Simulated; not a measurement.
# CH3BrCl−: a reaction over two bond lengths

Aim: map the energy of the system CH₃Br + Cl, charge −1 over two coordinates, and find its wells, ridges and stiffness.

Program: an electronic-structure code. Level of theory: RKS PBE0-D4/def2-SVPD. These are calculated values, not measurements.

### 1 Reference: CH3BrCl− by itself

input.yaml reads:

```yaml
crystal:
  periodic: [false, false, false]
  atoms:
    - { symbol: Br, position_ang: [-1.438434, 1.158224, 1.549083] }
    - { symbol: C, position_ang: [0.015606, -0.012547, -0.016765] }
    - { symbol: Cl, position_ang: [1.387609, -1.117251, -1.49425] }
    - { symbol: H, position_ang: [-0.200636, 0.741448, -0.771347] }
    - { symbol: H, position_ang: [0.851584, 0.125335, 0.666447] }
    - { symbol: H, position_ang: [-0.615728, -0.89521, 0.066833] }
total_charge: -1
basis:
  gaussian: { orbitals: def2-SVPD }
hamiltonian:
  xc: pbe0
  dispersion: d4
output:
  forces: true
relax:
  f_tol: 0.02
  max_steps: 120
  constraints: [{ distance: [1, 2] }, { distance: [0, 1] }]
  escape_saddle: false
```

Run with:

```console
$ dft run input.yaml --threads 1 --pin off --max-ram 2560MiB --backend cpu --events-out ev --progress --plain --runs-dir out
```

The log of the run, shortened:

```text
Warning: RAYON_NUM_THREADS=1 ignored (pool sized by the plan → 1); use --threads N
[...]
Functional definition: PBE0
[...]
1150 factors; integrals over basis functions are off by at most 1.4e-4 eV
[...]
mean field -83630.59323766 eV, -3073.3676146320 hartree, gradient 2.2e-5 eV, S^2 0.000000; 0 other end points of the search recorded, 0 dependent functions left out
[...]
reference -83630.59327013 eV, -3073.3676158251 hartree; 31, 31 occupied and 81, 81 virtual orbitals, 1150 factors
relax step   1: F+E_penalty+E_count = -83630.68167050 eV  Δ(F+E_penalty+E_count) = +0.000e0 eV  max|allowed force component| = 2.202e-1 eV/Å  Δτ_max = 0.0000 Å  (24 SCF iters, accepted)
[...]
relax step   3: F+E_penalty+E_count = -83630.68428845 eV  Δ(F+E_penalty+E_count) = +2.079e-4 eV  max|allowed force component| = 2.670e-2 eV/Å  Δτ_max = 0.0058 Å  (30 SCF iters, rejected (line search))
[...]
relax step   4: F+E_penalty+E_count = -83630.68465698 eV  Δ(F+E_penalty+E_count) = -1.606e-4 eV  max|allowed force component| = 3.307e-4 eV/Å  Δτ_max = 0.0019 Å  (24 SCF iters, accepted)
  distance C 1 - Cl 2 held at 2.299070 Å   reaction = -4.7721e-2 eV/Å
  distance Br 0 - C 1 held at 2.436558 Å   reaction = -2.5656e-1 eV/Å
1150 factors; integrals over basis functions are off by at most 1.3e-4 eV
mean field -83630.59624630 eV, -3073.3677251975 hartree, gradient 1.2e-5 eV, S^2 0.000000; 1 other end points of the search recorded, 0 dependent functions left out
[...]
reference -83630.59627870 eV, -3073.3677263882 hartree; 31, 31 occupied and 81, 81 virtual orbitals, 1150 factors
Total energy: -83630.68468939 eV, -3073.3709754209 hartree
Atom 0 at    -1.438341     1.158099     1.548919 Å, force    -0.153142     0.123304     0.164912 eV/Å
Atom 1 at     0.015718    -0.012652    -0.016926 Å, force     0.124602    -0.100324    -0.134154 eV/Å
Atom 2 at     1.387715    -1.117363    -1.494411 Å, force     0.028459    -0.022883    -0.030628 eV/Å
Atom 3 at    -0.199280     0.736569    -0.766105 Å, force     0.000089    -0.000331     0.000224 eV/Å
Atom 4 at     0.845815     0.124525     0.662003 Å, force    -0.000221    -0.000080    -0.000277 eV/Å
Atom 5 at    -0.611626    -0.889179     0.066520 Å, force     0.000213     0.000314    -0.000078 eV/Å
Dipole moment:    -0.371261     0.298936     0.399808 e Å
```

Run time: 26 s. Hardware: 1 thread of Arm Neoverse V1, shared host; peak memory 0.25 GiB.

Energy and force along the way:

```
step  energy from step 1 (eV)  largest force component (eV/Å)
   1                   0.0000                          0.2202
   2                  -0.0028                          0.0441
   3                  -0.0026                          0.0267
   4                  -0.0030                          0.0003
```

Bonds that changed most:

```
 bond  before (Å)  after (Å)  change (Å)
C2–H6       1.088      1.081      -0.007
C2–H4       1.088      1.081      -0.007
C2–H5       1.088      1.081      -0.007
```

### 2 The grid

The axes are (1) distance C2–Cl3 (bond that forms): 8 values from 1.602 to 2.802 Å; (2) distance Br1–C2 (bond that breaks): 8 values from 1.764 to 3.264 Å.

Relaxed at each point: all other coordinates. Energies count from a guessed transition structure relaxed with its forming and breaking bonds held. Points are written as (first, second).

Of the runs on the grid, 3 are shown in the steps below; the others differ only in the two coordinates.

### 3 Grid point (1.853 Å, 3.264 Å)

input.yaml reads:

```yaml
crystal:
  periodic: [false, false, false]
  atoms:
    - { symbol: Br, position_ang: [-1.689059, 1.36002, 1.818929] }
    - { symbol: C, position_ang: [0.258762, -0.208358, -0.278659] }
    - { symbol: Cl, position_ang: [1.364587, -1.098692, -1.469485] }
    - { symbol: H, position_ang: [-0.1762, 0.682931, -0.731359] }
    - { symbol: H, position_ang: [0.805373, 0.108091, 0.609935] }
    - { symbol: H, position_ang: [-0.563463, -0.843992, 0.050637] }
total_charge: -1
basis:
  gaussian: { orbitals: def2-SVPD }
hamiltonian:
  xc: pbe0
  dispersion: d4
output:
  forces: true
relax:
  f_tol: 0.02
  max_steps: 50
  escape_saddle: false
  constraints: [{ distance: [1, 2] }, { distance: [0, 1] }]
scf:
  lower_state_search: "off"
```

Run with:

```console
$ dft run input.yaml --threads 1 --pin off --max-ram 2560MiB --backend cpu --events-out ev --progress --plain --runs-dir out
```

The log of the run, shortened:

```text
Warning: RAYON_NUM_THREADS=1 ignored (pool sized by the plan → 1); use --threads N
[...]
[... 1 set-up line as earlier in the session ...]
[...]
1155 factors; integrals over basis functions are off by at most 1.2e-4 eV
[...]
mean field -83631.09854018 eV, -3073.3861841569 hartree, gradient 5.1e-6 eV, S^2 0.000000; 0 other end points of the search recorded, 0 dependent functions left out
[...]
reference -83631.09857320 eV, -3073.3861853706 hartree; 31, 31 occupied and 81, 81 virtual orbitals, 1155 factors
relax step   1: F+E_penalty+E_count = -83631.17766699 eV  Δ(F+E_penalty+E_count) = +0.000e0 eV  max|allowed force component| = 3.749e-1 eV/Å  Δτ_max = 0.0000 Å  (14 SCF iters, accepted)
[...]
relax step   3: F+E_penalty+E_count = -83631.21381667 eV  Δ(F+E_penalty+E_count) = -3.898e-3 eV  max|allowed force component| = 2.508e-2 eV/Å  Δτ_max = 0.0122 Å  (20 SCF iters, accepted)
[...]
relax step   4: F+E_penalty+E_count = -83631.21386597 eV  Δ(F+E_penalty+E_count) = -4.929e-5 eV  max|allowed force component| = 4.658e-3 eV/Å  Δτ_max = 0.0013 Å  (13 SCF iters, accepted)
  distance C 1 - Cl 2 held at 1.853000 Å   reaction = +4.5189e-1 eV/Å
  distance Br 0 - C 1 held at 3.263999 Å   reaction = -2.0294e-2 eV/Å
Total energy: -83631.21389900 eV, -3073.3904235155 hartree
Atom 0 at    -1.707382     1.374737     1.838645 Å, force    -0.011279     0.009078     0.012145 eV/Å
Atom 1 at     0.240459    -0.193612    -0.258946 Å, force     0.282626    -0.227556    -0.304339 eV/Å
Atom 2 at     1.346266    -1.083973    -1.449769 Å, force    -0.268844     0.216462     0.289509 eV/Å
Atom 3 at    -0.162379     0.684118    -0.767161 Å, force    -0.001959     0.004658    -0.003134 eV/Å
Atom 4 at     0.841496     0.096217     0.604608 Å, force     0.003624     0.001387     0.004499 eV/Å
Atom 5 at    -0.558460    -0.877487     0.032622 Å, force    -0.004167    -0.004029     0.001321 eV/Å
Dipole moment:     0.593588    -0.477941    -0.639223 e Å
Checks for a lower state left out: stability, starts, cluster_reference, orbital_swaps, neighbouring_geometries, increment
```

Wall time 16 s (1 thread of Arm Neoverse V1, shared host); peak memory 0.23 GiB.

Energy on the map's scale: −51 kJ/mol.

### 4 The run at (2.018 Å, 1.764 Å)

input.yaml reads:

```yaml
crystal:
  periodic: [false, false, false]
  atoms:
    - { symbol: Br, position_ang: [-1.145279, 0.922127, 1.233354] }
    - { symbol: C, position_ang: [-0.092591, 0.074557, 0.099701] }
    - { symbol: Cl, position_ang: [1.11169, -0.895112, -1.197131] }
    - { symbol: H, position_ang: [-0.164551, 0.696798, -0.783428] }
    - { symbol: H, position_ang: [0.859165, 0.097279, 0.615392] }
    - { symbol: H, position_ang: [-0.568434, -0.89565, 0.032112] }
total_charge: -1
basis:
  gaussian: { orbitals: def2-SVPD }
hamiltonian:
  xc: pbe0
  dispersion: d4
output:
  forces: true
relax:
  f_tol: 0.02
  max_steps: 50
  escape_saddle: false
  constraints: [{ distance: [1, 2] }, { distance: [0, 1] }]
scf:
  lower_state_search: "off"
```

Run with:

```console
$ dft run input.yaml --threads 1 --pin off --max-ram 2560MiB --backend cpu --events-out ev --progress --plain --runs-dir out
```

The log of the run, shortened:

```text
Warning: RAYON_NUM_THREADS=1 ignored (pool sized by the plan → 1); use --threads N
[...]
[... 1 set-up line as earlier in the session ...]
[...]
1150 factors; integrals over basis functions are off by at most 2.3e-4 eV
[...]
mean field -83627.50516738 eV, -3073.2541301423 hartree, gradient 4.7e-6 eV, S^2 0.000000; 0 other end points of the search recorded, 0 dependent functions left out
[...]
reference -83627.50519682 eV, -3073.2541312243 hartree; 31, 31 occupied and 81, 81 virtual orbitals, 1150 factors
relax step   1: F+E_penalty+E_count = -83627.60976212 eV  Δ(F+E_penalty+E_count) = +0.000e0 eV  max|allowed force component| = 2.182e-1 eV/Å  Δτ_max = 0.0000 Å  (14 SCF iters, accepted)
[...]
relax step   2: F+E_penalty+E_count = -83627.62412966 eV  Δ(F+E_penalty+E_count) = -1.437e-2 eV  max|allowed force component| = 3.896e-2 eV/Å  Δτ_max = 0.0158 Å  (22 SCF iters, accepted)
[...]
relax step   3: F+E_penalty+E_count = -83627.62455833 eV  Δ(F+E_penalty+E_count) = -4.287e-4 eV  max|allowed force component| = 1.981e-3 eV/Å  Δτ_max = 0.0034 Å  (22 SCF iters, accepted)
  distance C 1 - Cl 2 held at 2.018000 Å   reaction = -7.6371e0 eV/Å
  distance Br 0 - C 1 held at 1.764000 Å   reaction = -9.5843e0 eV/Å
Total energy: -83627.62458787 eV, -3073.2585187644 hartree
Atom 0 at    -1.134867     0.913753     1.222124 Å, force    -5.720783     4.606163     6.160649 eV/Å
Atom 1 at    -0.082173     0.066164     0.088491 Å, force     1.160816    -0.934626    -1.250105 eV/Å
Atom 2 at     1.122099    -0.903476    -1.208371 Å, force     4.556393    -3.668648    -4.906715 eV/Å
Atom 3 at    -0.176468     0.710522    -0.777623 Å, force     0.001002    -0.000278    -0.001981 eV/Å
Atom 4 at     0.854729     0.106616     0.631464 Å, force     0.001947    -0.000845    -0.000654 eV/Å
Atom 5 at    -0.583320    -0.893581     0.043915 Å, force     0.000624    -0.001765    -0.001195 eV/Å
Dipole moment:    -0.696090     0.560468     0.749608 e Å
Checks for a lower state left out: stability, starts, cluster_reference, orbital_swaps, neighbouring_geometries, increment
```

Wall time 13 s (1 thread of Arm Neoverse V1, shared host); peak memory 0.23 GiB.

Step by step:

```
step  energy from step 1 (eV)  largest force component (eV/Å)
   1                   0.0000                          0.2182
   2                  -0.0144                          0.0390
   3                  -0.0148                          0.0020
```

Bonds that changed most:

```
  bond  before (Å)  after (Å)  change (Å)
 C2–H4       1.083      1.084      +0.001
 C2–H6       1.083      1.084      +0.001
 C2–H5       1.083      1.084      +0.001
Br1–C2       1.764      1.764      +0.000
```

On the map this point reads 295 kJ/mol.

### 5 Point (2.390 Å, 3.264 Å)

input.yaml reads:

```yaml
crystal:
  periodic: [false, false, false]
  atoms:
    - { symbol: Br, position_ang: [-1.802106, 1.451, 1.940649] }
    - { symbol: C, position_ang: [0.145736, -0.117335, -0.156953] }
    - { symbol: Cl, position_ang: [1.572015, -1.265755, -1.692843] }
    - { symbol: H, position_ang: [-0.180149, 0.713834, -0.77425] }
    - { symbol: H, position_ang: [0.851717, 0.10953, 0.635653] }
    - { symbol: H, position_ang: [-0.587212, -0.891277, 0.047747] }
total_charge: -1
basis:
  gaussian: { orbitals: def2-SVPD }
hamiltonian:
  xc: pbe0
  dispersion: d4
output:
  forces: true
relax:
  f_tol: 0.02
  max_steps: 50
  escape_saddle: false
  constraints: [{ distance: [1, 2] }, { distance: [0, 1] }]
scf:
  lower_state_search: "off"
```

Run with:

```console
$ dft run input.yaml --threads 1 --pin off --max-ram 2560MiB --backend cpu --events-out ev --progress --plain --runs-dir out
```

The log of the run, shortened:

```text
Warning: RAYON_NUM_THREADS=1 ignored (pool sized by the plan → 1); use --threads N
[...]
[... 1 set-up line as earlier in the session ...]
[...]
1150 factors; integrals over basis functions are off by at most 1.4e-4 eV
[...]
mean field -83630.21284810 eV, -3073.3536355734 hartree, gradient 5.1e-6 eV, S^2 0.000000; 0 other end points of the search recorded, 0 dependent functions left out
[...]
reference -83630.21288321 eV, -3073.3536368637 hartree; 31, 31 occupied and 81, 81 virtual orbitals, 1150 factors
relax step   1: F+E_penalty+E_count = -83630.28991334 eV  Δ(F+E_penalty+E_count) = +0.000e0 eV  max|allowed force component| = 2.312e-1 eV/Å  Δτ_max = 0.0000 Å  (15 SCF iters, accepted)
[...]
relax step   3: F+E_penalty+E_count = -83630.31087443 eV  Δ(F+E_penalty+E_count) = -4.608e-3 eV  max|allowed force component| = 2.829e-2 eV/Å  Δτ_max = 0.0149 Å  (22 SCF iters, accepted)
[...]
relax step   4: F+E_penalty+E_count = -83630.31093091 eV  Δ(F+E_penalty+E_count) = -5.648e-5 eV  max|allowed force component| = 1.719e-3 eV/Å  Δτ_max = 0.0009 Å  (14 SCF iters, accepted)
  distance C 1 - Cl 2 held at 2.390000 Å   reaction = +1.8709e0 eV/Å
  distance Br 0 - C 1 held at 3.264000 Å   reaction = +5.6958e-1 eV/Å
Total energy: -83630.31096606 eV, -3073.3572413420 hartree
Atom 0 at    -1.820443     1.465775     1.960378 Å, force     0.340221    -0.273938    -0.366374 eV/Å
Atom 1 at     0.127408    -0.102589    -0.137195 Å, force     0.776915    -0.625533    -0.836670 eV/Å
Atom 2 at     1.553673    -1.250961    -1.673134 Å, force    -1.116185     0.898707     1.202015 eV/Å
Atom 3 at    -0.163892     0.706475    -0.801513 Å, force    -0.000733     0.001719    -0.001133 eV/Å
Atom 4 at     0.878349     0.096099     0.622652 Å, force     0.001316     0.000514     0.001664 eV/Å
Atom 5 at    -0.575094    -0.914802     0.028816 Å, force    -0.001535    -0.001469     0.000499 eV/Å
Dipole moment:     0.107719    -0.086738    -0.115990 e Å
Checks for a lower state left out: stability, starts, cluster_reference, orbital_swaps, neighbouring_geometries, increment
```

Run time: 16 s. Hardware: 1 thread of Arm Neoverse V1, shared host; peak memory 0.22 GiB.

The steps of the relaxation:

```
step  energy from step 1 (eV)  largest force component (eV/Å)
   1                   0.0000                          0.2312
   2                  -0.0164                          0.1846
   3                  -0.0210                          0.0283
   4                  -0.0210                          0.0017
```

Bonds that changed most:

```
 bond  before (Å)  after (Å)  change (Å)
C2–H4       1.085      1.087      +0.001
C2–H5       1.085      1.087      +0.001
C2–H6       1.085      1.087      +0.001
```

That is 36 kJ/mol from the zero.

### 6 All points together

64 points were computed. Energies in kJ/mol, from a guessed transition structure relaxed with its forming and breaking bonds held:

| distance Br1–C2 (bond that breaks) (Å) ↓, distance C2–Cl3 (bond that forms) (Å) → | 1.602 | 1.707 | 1.853 | 2.018 | 2.198 | 2.390 | 2.592 | 2.802 |
| --- | --- | --- | --- | --- | --- | --- | --- | --- |
| 3.264 | 2 | −40 | −51 | −32 | 0 | 36 | 71 | 102 |
| 3.001 | 13 | −31 | −47 | −33 | −8 | 22 | 50 | 77 |
| 2.749 | 43 | −6 | −29 | −26 | −10 | 9 | 29 | 50 |
| 2.509 | 104 | 46 | 10 | −3 | −3 | 1 | 10 | 21 |
| 2.284 | 211 | 138 | 79 | 41 | 16 | 0 | −7 | −6 |
| 2.077 | 366 | 270 | 179 | 107 | 50 | 10 | −13 | −23 |
| 1.896 | 554 | 433 | 305 | 196 | 107 | 43 | 4 | −16 |
| 1.764 | 724 | 588 | 434 | 295 | 182 | 101 | 52 | 26 |

Energy (kJ/mol) at eleven even steps along the easiest path on the interpolated surface, from its minimum near (1.853 Å, 3.264 Å): −52, −50, −44, −32, −16, −4, 0, −3, −11, −19, −25.

### 7 What came out

```
               quantity                                            value
           lowest point                   (1.853 Å, 3.264 Å), −51 kJ/mol
 highest computed point  (1.602 Å, 1.764 Å), 775 kJ/mol above the lowest
time for the whole task                  15 min on 1 thread, shared host
```

In words: The lowest computed point is at (1.853 Å, 3.264 Å), −51 kJ/mol from a guessed transition structure relaxed with its forming and breaking bonds held. It lies at the edge of the scanned range, so the true minimum may lie outside. The highest computed point, (1.602 Å, 1.764 Å), lies 775 kJ/mol above the lowest. Two valleys reach the map's edge, at (1.853 Å, 3.264 Å) and at (2.802 Å, 2.077 Å). On the interpolated surface the pass between them lies about 52 kJ/mol above the first of these points and 25 kJ/mol above the second. 
